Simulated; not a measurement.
# Mg10SiSn4: levels at named points

Aim: the gap, band edges and levels at named points of Mg10SiSn4.

Computed with an electronic-structure code (DFT PBEsol, scalar-relativistic, plane waves, PAW, unless a step's input says otherwise).

That is the level of the relaxation; later steps name their own.

## (1) The starting structure

It takes space group I4/m (No. 87, tetragonal). The conventional cell has a = 10.545 Å, b = 10.545 Å, c = 6.669 Å, α = 90.00°, β = 90.00°, γ = 90.00°. Mg (site symmetry -4) has 4 Sn at 2.89 Å as nearest neighbours. Mg (site symmetry 1) is surrounded by 3 Sn at 2.89 Å and 1 Si at 2.89 Å. Around Sn (site symmetry m) lie 8 Mg at 2.89 Å. Si (site symmetry 4/m) has 8 Mg at 2.89 Å as nearest neighbours.

As a file:

```
CELL_PARAMETERS angstrom
0.00000 6.66940 0.00000
3.33470 3.33470 6.66940
6.66940 3.33470 -3.33470
ATOMIC_POSITIONS crystal
Mg 0.05000 0.30000 0.10000
Mg 0.25000 0.50000 0.50000
Mg 0.45000 0.70000 0.90000
Mg 0.65000 0.90000 0.30000
Mg 0.85000 0.10000 0.70000
Mg 0.15000 0.90000 0.30000
Mg 0.35000 0.10000 0.70000
Mg 0.55000 0.30000 0.10000
Mg 0.75000 0.50000 0.50000
Mg 0.95000 0.70000 0.90000
Sn 0.00000 0.00000 0.00000
Sn 0.20000 0.20000 0.40000
Sn 0.40000 0.40000 0.80000
Sn 0.60000 0.60000 0.20000
Si 0.80000 0.80000 0.60000
```

## (2) A first look at the start

File input.yaml:

```yaml
crystal:
  lattice:
    - [0.0, 6.6694, 0.0]
    - [3.3347, 3.3347, 6.6694]
    - [6.6694, 3.3347, -3.3347]
  atoms:
    - { symbol: Mg, position: [0.05, 0.3, 0.1] }
    - { symbol: Mg, position: [0.25, 0.5, 0.5] }
    - { symbol: Mg, position: [0.45, 0.7, 0.9] }
    - { symbol: Mg, position: [0.65, 0.9, 0.3] }
    - { symbol: Mg, position: [0.85, 0.1, 0.7] }
    - { symbol: Mg, position: [0.15, 0.9, 0.3] }
    - { symbol: Mg, position: [0.35, 0.1, 0.7] }
    - { symbol: Mg, position: [0.55, 0.3, 0.1] }
    - { symbol: Mg, position: [0.75, 0.5, 0.5] }
    - { symbol: Mg, position: [0.95, 0.7, 0.9] }
    - { symbol: Sn, position: [0.0, 0.0, 0.0] }
    - { symbol: Sn, position: [0.2, 0.2, 0.4] }
    - { symbol: Sn, position: [0.4, 0.4, 0.8] }
    - { symbol: Sn, position: [0.6, 0.6, 0.2] }
    - { symbol: Si, position: [0.8, 0.8, 0.6] }
basis:
  ecutwfc: 420
kpoints:
  mp_grid: { grid: [4, 4, 4] }
hamiltonian:
  xc: pbesol
scf:
  occupations: { method: gaussian, width: 0.1 }
output:
  forces: true
  stress: true
  eigenvalues: true
```

Run with:

```sh
dft run input.yaml --threads 4 --pin off --max-ram 10240MiB --backend cpu --events-out ev --progress --plain --runs-dir out
```

Standard output (excerpt; [...] marks lines left out):

```text
[...]
SCF converged after 9 iterations
Free energy (F): -43543.784448 eV
[...]
E sigma→0 (E₀):  -43543.781401 eV
Entropy (-TS):   -0.006093 eV (-0.406 meV/atom)
Fermi energy:    6.797004 eV
[...]
--- Forces (eV/Å), atoms counted from 1 ---
  atom   1  Mg     0.00000000     0.00000000     0.00000000
  atom   2  Mg     0.27693984    -0.27642228     0.27674836
  atom   3  Mg    -0.27674836     0.27642228     0.27693984
  atom   4  Mg     0.27674836     0.27642228    -0.27693984
  atom   5  Mg    -0.27693984    -0.27642228    -0.27674836
  atom   6  Mg     0.27674836    -0.27642228    -0.27693984
  atom   7  Mg    -0.27693984     0.27642228    -0.27674836
  atom   8  Mg     0.00000000     0.00000000    -0.00000000
[...]
--- Stress (GPa, compression-positive) ---
       -0.009346       0.000000      -0.000000
       -0.000000      -0.011403      -0.000000
        0.000000      -0.000000      -0.009346
  P = ⅓ Tr σ = -0.0100 GPa (-0.100 kbar)
--- Band table (eV; the first three rows and the last of 14) ---
[...]
```

Run time: 20 s. Hardware: 4 threads of Intel Xeon at 2.50GHz (Skylake/Cascade Lake), shared host; peak memory 1.2 GiB.

Read-out: pressure 0.0 GPa, largest force 0.48 eV/Å, gap on this mesh none (metal). By this gap the next run takes a mesh of 6×6×6.

(Part 1 of 3 ends here.)
